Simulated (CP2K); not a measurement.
**IPEA1-xTB run of C3H6Si (SMILES C#C[SiH2]C)**

Aim: the energy difference between two shapes of C3H6Si at IPEA1-xTB, from 2 runs. 

The calculation is run with CP2K 2026.2.

4 further runs of the same task are left out: 3 that didn't finish, 1 set aside as unsound or not needed.

## 1. Starting point

C3H6Si has 10 atoms, charge 0, and is taken as a singlet. SMILES: `C#C[SiH2]C`. The coordinates come from a GFN2-xTB relaxation.

Bond lengths: C1–C2 1.202 Å, C2–Si3 1.852 Å, Si3–C4 1.898 Å, C1–H5 1.052 Å, Si3–H6 1.469 Å, Si3–H7 1.469 Å, C4–H8 1.086 Å, C4–H9 1.087 Å, C4–H10 1.087 Å. Some angles: C1–C2–Si3 179.3°, C2–Si3–C4 107.9°, C2–C1–H5 179.7°, C2–Si3–H6 108.4°, C2–Si3–H7 108.3°, C4–Si3–H6 110.6°, C4–Si3–H7 110.6°, Si3–C4–H8 111.2°, Si3–C4–H9 111.3°, Si3–C4–H10 111.3°.

## 2. Energy and gradient at IPEA1-xTB

Input file molecule.xyz:

```xyz
10

C     -1.486210     1.178790    -1.790130
C     -0.581150     0.855880    -1.067980
Si     0.814350     0.337270     0.033490
C      0.195200    -1.083220     1.130120
H     -2.279140     1.466340    -2.419140
H      1.209310     1.489840     0.854190
H      1.928100    -0.110960    -0.812930
H      0.978570    -1.436340     1.794990
H     -0.643610    -0.769900     1.745810
H     -0.135420    -1.927690     0.531580
```

Input file molecule.inp:

```
&GLOBAL
  PROJECT_NAME molecule
  RUN_TYPE ENERGY_FORCE
  PRINT_LEVEL MEDIUM
&END GLOBAL
&FORCE_EVAL
  METHOD Quickstep
  &DFT
    CHARGE 0
    MULTIPLICITY 1
    &QS
      METHOD XTB
      EPS_DEFAULT 1.0E-10
      &XTB
        GFN_TYPE TBLITE
        &TBLITE
          METHOD IPEA1
        &END TBLITE
        CHECK_ATOMIC_CHARGES F
      &END XTB
    &END QS
    &POISSON
      PERIODIC NONE
      POISSON_SOLVER ANALYTIC
    &END POISSON
    &SCF
      SCF_GUESS ATOMIC
      EPS_SCF 1.0E-07
      MAX_SCF 150
      ADDED_MOS 8
      &DIAGONALIZATION
        ALGORITHM STANDARD
      &END DIAGONALIZATION
      &MIXING
        METHOD DIRECT_P_MIXING
        ALPHA 0.4
      &END MIXING
      &SMEAR ON
        METHOD FERMI_DIRAC
        ELECTRONIC_TEMPERATURE [K] 300
      &END SMEAR
    &END SCF
    &PRINT
      &MOMENTS
        PERIODIC F
        REFERENCE COM
        MAX_MOMENT 1
      &END MOMENTS
      &MO ON
        ENERGIES T
        OCCUPATION_NUMBERS T
        NDIGITS 6
        &EACH
          QS_SCF 0
        &END EACH
        ADD_LAST NUMERIC
      &END MO
      &HIRSHFELD OFF
      &END HIRSHFELD
    &END PRINT
  &END DFT
  &SUBSYS
    &CELL
      ABC [angstrom] 20.2 19.4 20.2
      PERIODIC NONE
    &END CELL
    &TOPOLOGY
      COORD_FILE_NAME molecule.xyz
      COORD_FILE_FORMAT XYZ
      &CENTER_COORDINATES
      &END CENTER_COORDINATES
    &END TOPOLOGY
  &END SUBSYS
  &PRINT
    &FORCES ON
    &END FORCES
  &END PRINT
&END FORCE_EVAL
```

Started as:

```sh
OMP_NUM_THREADS=1 cp2k.psmp molecule.inp > molecule.out
```

The log of the run:

```text
CP2K| version string:                                       CP2K version 2026.2
[...]
 GLOBAL| Method name                                                        CP2K
[...]
 GLOBAL| Run type                                                   ENERGY_FORCE
[...]
                             - Atoms:                                         10
[...]
                             - Spherical basis functions:                     36
[...]
 Number of electrons:                                                         22
[...]
  *** SCF run converged in    13 steps ***
[...]
  Fermi energy:                                                -0.25787075248472
[...]
 TB_DIPOLE| Moment [Debye]         -0.99229632      -0.26414358      -0.18444710
 TB_DIPOLE| Derivative [a.u.]       0.00000000       0.00000000       0.00000000
[...]
 ENERGY| Total FORCE_EVAL ( QS ) energy [hartree]            -12.405579268736554
 FORCES| Atomic forces [hartree/bohr]
 FORCES|   Atom     x               y               z               |f|
 FORCES|      1 -1.71479521E-02  6.54425424E-03 -1.36840420E-02   2.28939409E-02
 FORCES|      2  3.16637361E-02 -1.03719980E-02  2.36622984E-02   4.08665498E-02
 FORCES|      3  5.66980800E-03  1.02852223E-02 -7.25344965E-03   1.38038057E-02
 FORCES|      4  8.67705789E-03  1.65070149E-02 -1.20197807E-02   2.21866627E-02
 FORCES|      5 -4.45317613E-03  1.39059529E-03 -3.42739114E-03   5.78891552E-03
 FORCES|      6 -3.99926258E-03 -1.31671950E-02 -1.04313844E-02   1.72679735E-02
 FORCES|      7 -1.27276488E-02  6.27765243E-03  9.80256761E-03   1.72479650E-02
 FORCES|      8  4.03735309E-03 -6.84747932E-03  8.21979295E-03   1.14347361E-02
 FORCES|      9 -7.77091754E-03 -9.28778722E-04  7.11785183E-03   1.05789226E-02
 FORCES|     10 -3.94899787E-03 -9.68928804E-03 -1.98646287E-03   1.06500198E-02
 FORCES| Sum    -1.81278603E-16 -1.09287579E-16  2.07299455E-16
 FORCES| Total atomic force                                       2.96274824E-16
[...]
```

Wall time 0.86 s (1 thread of Intel Xeon 6975P-C (Granite Rapids), shared host); peak memory 0.19 GiB.

## 3. The distorted shape, same level

Input file molecule.xyz:

```xyz
10

C     -1.554956     1.108332    -1.750866
C     -0.489455     0.957365    -1.041359
Si     0.879747     0.321798    -0.124819
C      0.213538    -0.949899     1.115225
H     -2.370103     1.554569    -2.452749
H      1.337800     1.575966     0.907075
H      1.855349    -0.210506    -0.756863
H      0.982130    -1.444305     1.892319
H     -0.527835    -0.687458     1.784886
H     -0.072376    -1.885525     0.553951
```

Input file gas.inp:

```
&FORCE_EVAL
  METHOD Quickstep
  &DFT
    &QS
      METHOD XTB
      EPS_DEFAULT 1.0E-10
      &XTB
        GFN_TYPE TBLITE
        &TBLITE
          METHOD IPEA1
        &END
        CHECK_ATOMIC_CHARGES F
      &END
    &END
    &POISSON
      PERIODIC NONE
      POISSON_SOLVER ANALYTIC
    &END
    &SCF
      SCF_GUESS ATOMIC
      EPS_SCF 1.0E-07
      MAX_SCF 150
      ADDED_MOS 8
      &DIAGONALIZATION
        ALGORITHM STANDARD
      &END
      &MIXING
        METHOD DIRECT_P_MIXING
        ALPHA 0.4
      &END
      &SMEAR ON
        METHOD FERMI_DIRAC
        ELECTRONIC_TEMPERATURE [K] 300
      &END
    &END
    &PRINT
      &MOMENTS
        PERIODIC F
        REFERENCE COM
        MAX_MOMENT 1
      &END
      &MO ON
        ENERGIES T
        OCCUPATION_NUMBERS T
        NDIGITS 6
        &EACH
          QS_SCF 0
        &END
        ADD_LAST NUMERIC
      &END
      &HIRSHFELD OFF
      &END
    &END
  &END
  &SUBSYS
    &CELL
      ABC 20.2 19.5 20.3
      PERIODIC NONE
    &END
    &TOPOLOGY
      COORD_FILE_NAME molecule.xyz
      COORD_FILE_FORMAT XYZ
      &CENTER_COORDINATES
      &END
    &END
  &END
  &PRINT
    &FORCES ON
    &END
  &END
&END
&GLOBAL
  PROJECT_NAME gas
  RUN_TYPE ENERGY_FORCE
  PRINT_LEVEL MEDIUM
&END
```

Started as:

```sh
OMP_NUM_THREADS=1 cp2k.psmp -i gas.inp -o gas.out
```

The log of the run:

```text
CP2K| version string:                                       CP2K version 2026.2
[...]
 GLOBAL| Method name                                                        CP2K
[...]
 GLOBAL| Run type                                                   ENERGY_FORCE
[...]
                             - Atoms:                                         10
[...]
                             - Spherical basis functions:                     36
[...]
 Number of electrons:                                                         22
[...]
  *** SCF run converged in    15 steps ***
[...]
  Fermi energy:                                                -0.28860558612453
[...]
 TB_DIPOLE| Moment [Debye]         -1.30688317      -0.19986717      -0.85242610
 TB_DIPOLE| Derivative [a.u.]       0.00000000       0.00000000       0.00000000
[...]
 ENERGY| Total FORCE_EVAL ( QS ) energy [hartree]            -12.335871344351702
 FORCES| Atomic forces [hartree/bohr]
 FORCES|   Atom     x               y               z               |f|
 FORCES|      1  6.60891286E-02  2.48151947E-02  2.60003781E-02   7.52302231E-02
 FORCES|      2 -1.36398148E-01  1.96007540E-02 -9.45777209E-02   1.67133449E-01
 FORCES|      3 -4.89084278E-02  7.97994911E-02  1.27272831E-01   1.57982172E-01
 FORCES|      4  7.89710683E-02 -6.61542152E-02 -1.59718824E-03   1.03030873E-01
 FORCES|      5  5.15591207E-02 -3.53329013E-02  4.96662813E-02   7.98341803E-02
 FORCES|      6 -1.39729666E-02 -4.57626071E-02 -4.36449392E-02   6.47637300E-02
 FORCES|      7  8.46755224E-02 -4.06319875E-02 -5.92286778E-02   1.11035754E-01
 FORCES|      8 -2.32373629E-02  2.95676137E-02 -4.07146541E-02   5.54247406E-02
 FORCES|      9 -5.24811205E-02  1.72801479E-02  2.78846309E-02   6.18904206E-02
 FORCES|     10 -6.29681407E-03  1.68185098E-02  8.93905875E-03   2.00603816E-02
 FORCES| Sum    -7.07767178E-16 -3.81639165E-17 -1.82145965E-16
 FORCES| Total atomic force                                       7.31825126E-16
[...]
```

Wall time 0.84 s (1 thread of Intel Xeon 6975P-C (Granite Rapids), shared host); peak memory 0.19 GiB.

## 4. Outcome

Level: IPEA1-xTB.

```
                                                  quantity         value
                                 first shape: total energy  -12.40558 Eh
    first shape: dipole moment (from atomic charges alone)        1.04 D
                                  first shape: HOMO energy     -12.04 eV
                                  first shape: LUMO energy      -6.12 eV
                                first shape: HOMO–LUMO gap       5.92 eV
                     first shape: largest force on an atom    2.101 eV/Å
                             distorted shape: total energy  -12.33587 Eh
distorted shape: dipole moment (from atomic charges alone)        1.57 D
                              distorted shape: HOMO energy     -11.95 eV
                              distorted shape: LUMO energy      -6.96 eV
                            distorted shape: HOMO–LUMO gap       5.00 eV
                 distorted shape: largest force on an atom    8.594 eV/Å
                    energy change with the atoms displaced      1.897 eV
```

**Reading.** With the atoms displaced the energy rises by 1.90 eV (183 kJ/mol). The first shape isn't relaxed at this level, so the change isn't measured from a minimum. The largest force (first shape) is 2.10 eV/Å: the shape isn't a stationary point for this species at this level. The dipole (first shape) comes from point charges on the atoms alone, without atomic dipoles, so it is partial. The dipole (distorted shape) comes from point charges on the atoms alone, without atomic dipoles, so it is partial.
